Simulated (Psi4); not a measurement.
**CIF2 (SMILES F[C](F)I): UBLYP/def2-SVP (core potential)**

What is the energy change on altering one bond length of CIF2 at UBLYP/def2-SVP (core potential)? 

Program for the calculation: Psi4 1.11.

6 further runs of the same task are left out: 5 that didn't finish, 1 set aside as unsound or not needed.

### Step 1. Starting point

CIF2 has 4 atoms, charge 0, and is taken as a doublet. As SMILES, `F[C](F)I`. The shape is that of a PBE0-D4/def2-TZVP optimisation.

Bond lengths: F1–C2 1.314 Å, C2–F3 1.314 Å, C2–I4 2.114 Å. Angles: F1–C2–F3 109.8°, F1–C2–I4 114.8°, F3–C2–I4 114.8°.

### Step 2. The energy at UBLYP/def2-SVP (core potential)

cf2i.in reads:

```
memory 1600 MB

molecule {
  0 2
  F      1.211500     0.084400     0.645900
  C     -0.052600    -0.099200     0.339800
  F     -0.252800    -1.355400     0.012400
  I     -0.850600     1.309900    -1.018500
  symmetry c1
  no_reorient
  no_com
}

set reference uks
set puream true
set e_convergence 1e-09
set d_convergence 1e-08
set scf_type pk
set dft_radial_points 99
set dft_spherical_points 590
set maxiter 200

e, wfn = energy("blyp/def2-SVP", return_wfn=True)
oeprop(wfn, "MULLIKEN_CHARGES", "MAYER_INDICES", "LOWDIN_CHARGES")
```

Started as:

```bash
psi4 -n 1 cf2i.in cf2i.out
```

cf2i.out:

```text
[...]
    !!!  WARNING: ECP capability is in beta. Please check occupations closely.  !!!
[...]
  Running in c1 symmetry.
[...]
  Nuclear repulsion =  182.572059995854886
[...]
  Multiplicity = 2
[...]
  Nalpha       = 25
  Nbeta        = 24
[...]
    Number of basis functions: 68
[...]
   @UKS iter   1:  -534.92781916701256   -2.47916e+00   8.36283e-03 DIIS/ADIIS
[...]
   @UKS iter  14:  -535.15183623949781   -1.81899e-12   3.75822e-09 DIIS
[...]
   @S^2 Observed:                7.519152080E-01
[...]
    Orbital Energies [Eh]
    ---------------------
    Alpha Occupied:
       1A    -24.349790     2A    -24.349776     3A    -10.115007
       4A     -6.625165     5A     -4.695082     6A     -4.679442
       7A     -4.678300     8A     -1.830462     9A     -1.825889
      10A     -1.825036    11A     -1.812133    12A     -1.812116
      13A     -1.185117    14A     -1.121640    15A     -0.682046
      16A     -0.598749    17A     -0.527383    18A     -0.481721
      19A     -0.476271    20A     -0.400651    21A     -0.377718
      22A     -0.353277    23A     -0.254866    24A     -0.244035
      25A     -0.184628
    Alpha Virtual:
[...]
  @UKS Final Energy:  -535.15183623949781
   => Energetics <=
    Nuclear Repulsion Energy =            182.5720599958548860
    One-Electron Energy =               -1210.3658558158572305
    Two-Electron Energy =                 541.0947026504717314
    DFT Exchange-Correlation Energy =     -48.4527430699672905
    Empirical Dispersion Energy =           0.0000000000000000
    VV10 Nonlocal Energy =                  0.0000000000000000
    Total Energy =                       -535.1518362394978112
[...]
 Multipole Moments:
 ------------------------------------------------------------------------------------
     Multipole            Electronic (a.u.)      Nuclear  (a.u.)        Total (a.u.)
 ------------------------------------------------------------------------------------
 L = 1.  Multiply by 2.5417464519 to convert [e a0] to [Debye]
 Dipole X            :         24.4384370          -24.4762997           -0.0378626
 Dipole Y            :        -39.0600879           39.1424642            0.0823763
 Dipole Z            :         32.9685171          -33.0683175           -0.0998003
 Magnitude           :                                                    0.1348315
[...]
  Mulliken Charges: (a.u.)
   Center  Symbol    Alpha    Beta     Spin     Total
       1     F     4.57845  4.51293  0.06551 -0.09138
       2     C     3.26554  2.57826  0.68728  0.15620
       3     F     4.57844  4.51293  0.06551 -0.09136
       4     I    12.57758 12.39588  0.18170  0.02654
   Total alpha = 25.00000, Total beta = 24.00000, Total charge = -0.00000
  Lowdin Charges: (a.u.)
   Center  Symbol    Alpha    Beta     Spin     Total
       1     F     4.54439  4.45990  0.08449 -0.00429
       2     C     3.38337  2.73457  0.64880 -0.11794
[...]
```

Run time: 7.5 s. Hardware: 1 thread of Intel Xeon 6975P-C (Granite Rapids), shared host; peak memory 0.61 GiB.

### Step 3. The distorted shape: energy and forces at UBLYP/def2-SVP (core potential)

run_ase.py reads:

```python
import numpy as np
from ase.calculators.psi4 import Psi4
from ase import Atoms

a = Atoms(['F', 'C', 'F', 'I'], positions=[
    [1.450903, -0.338335, 1.053395],
    [0.186803, -0.521935, 0.747295],
    [-0.013397, -1.778135, 0.419895],
    [-0.850600, 1.309900, -1.018500],
])
calc = Psi4(atoms=a, method='blyp', basis='def2-SVP', memory='1600MB', num_threads=1, charge=0, multiplicity=2, label='psi4-calc', reference='uks')
calc.psi4.set_options({'puream': True, 'e_convergence': 1e-09, 'd_convergence': 1e-08, 'scf_type': 'pk', 'dft_radial_points': 99, 'dft_spherical_points': 590, 'maxiter': 200})
a.calc = calc

forces = a.get_forces()
print(f'energy: {a.get_potential_energy():.6f} eV')
print('forces / eV A^-1')
print(np.round(forces, 5))
```

Started as:

```bash
python run_ase.py
```

psi4-calc.dat:

```text
[...]
    !!!  WARNING: ECP capability is in beta. Please check occupations closely.  !!!
[...]
  Running in c1 symmetry.
[...]
  Nuclear repulsion =  160.225167931262206
[...]
  Multiplicity = 2
[...]
  Nalpha       = 25
  Nbeta        = 24
[...]
    Number of basis functions: 68
[...]
   @UKS iter   1:  -534.76563400782493   -2.60828e+00   9.63030e-03 DIIS/ADIIS
[...]
   @UKS iter  16:  -535.13648624616167   -4.43379e-12   8.32210e-09 DIIS
[...]
   @S^2 Observed:                7.610847017E-01
[...]
    Orbital Energies [Eh]
    ---------------------
    Alpha Occupied:
       1A    -24.389740     2A    -24.389730     3A    -10.153391
       4A     -6.605791     5A     -4.676059     6A     -4.659610
       7A     -4.658432     8A     -1.810331     9A     -1.806210
      10A     -1.805267    11A     -1.791897    12A     -1.791881
      13A     -1.217987    14A     -1.154279    15A     -0.643808
      16A     -0.617640    17A     -0.556806    18A     -0.506748
      19A     -0.495220    20A     -0.432533    21A     -0.408355
      22A     -0.322487    23A     -0.230711    24A     -0.225454
      25A     -0.222569
    Alpha Virtual:
[...]
  @UKS Final Energy:  -535.13648624616167
   => Energetics <=
    Nuclear Repulsion Energy =            160.2251679312622059
    One-Electron Energy =               -1165.5802907221673195
    Two-Electron Energy =                 518.5450928272831561
    DFT Exchange-Correlation Energy =     -48.3264562825396808
    Empirical Dispersion Energy =           0.0000000000000000
    VV10 Nonlocal Energy =                  0.0000000000000000
    Total Energy =                       -535.1364862461616667
[...]
 Multipole Moments:
 ------------------------------------------------------------------------------------
     Multipole            Electronic (a.u.)      Nuclear  (a.u.)        Total (a.u.)
 ------------------------------------------------------------------------------------
 L = 1.  Multiply by 2.5417464519 to convert [e a0] to [Debye]
 Dipole X            :        -27.0842313           27.4151962            0.3309648
 Dipole Y            :         42.2350468          -42.7164527           -0.4814059
 Dipole Z            :        -33.3941988           33.7232881            0.3290892
 Magnitude           :                                                    0.6705141
[...]
  -Total Gradient:
     Atom            X                  Y                   Z
    ------   -----------------  -----------------  -----------------
       1        0.004660037411     0.002962770655     0.003303303716
       2        0.007616831245    -0.012180149326     0.010053072190
       3       -0.003697689863    -0.005245376122    -0.000311395112
       4       -0.008584157587     0.014473723478    -0.013058397645
[...]
```

On the terminal:

```text
energy: -14561.805503 eV
forces / eV A^-1
[[-0.23963 -0.15235 -0.16986]
 [-0.39167  0.62633 -0.51695]
 [ 0.19014  0.26973  0.01601]
 [ 0.44142 -0.74427  0.67149]]
```

Wall time 10 s (1 thread of Intel Xeon 6975P-C (Granite Rapids), shared host); peak memory 0.61 GiB.

### Step 4. What came out

At UBLYP/def2-SVP (core potential):

| quantity | value |
| --- | --- |
| first shape: total energy | -535.15184 Eh |
| first shape: dipole moment | 0.34 D |
| first shape: HOMO energy (highest over α and β) | -5.02 eV |
| first shape: LUMO energy (lowest over α and β) | -3.43 eV |
| first shape: ⟨S²⟩ | 0.752 |
| distorted shape: total energy | -535.13649 Eh |
| distorted shape: dipole moment | 1.70 D |
| distorted shape: HOMO energy (highest over α and β) | -5.98 eV |
| distorted shape: LUMO energy (lowest over α and β) | -5.06 eV |
| distorted shape: ⟨S²⟩ | 0.761 |
| distorted shape: largest force on an atom | 1.095 eV/Å |
| energy change with the C2–I4 bond stretched from 2.114 to 2.748 Å | 0.418 eV |

**Reading.** With the C2–I4 bond stretched from 2.114 to 2.748 Å the energy rises by 0.42 eV (9.6 kcal/mol). The first shape isn't relaxed at this level, so the change isn't measured from a minimum. Mulliken charges (first shape) run from -0.09 on F1 to +0.16 on C2; they depend strongly on the basis.
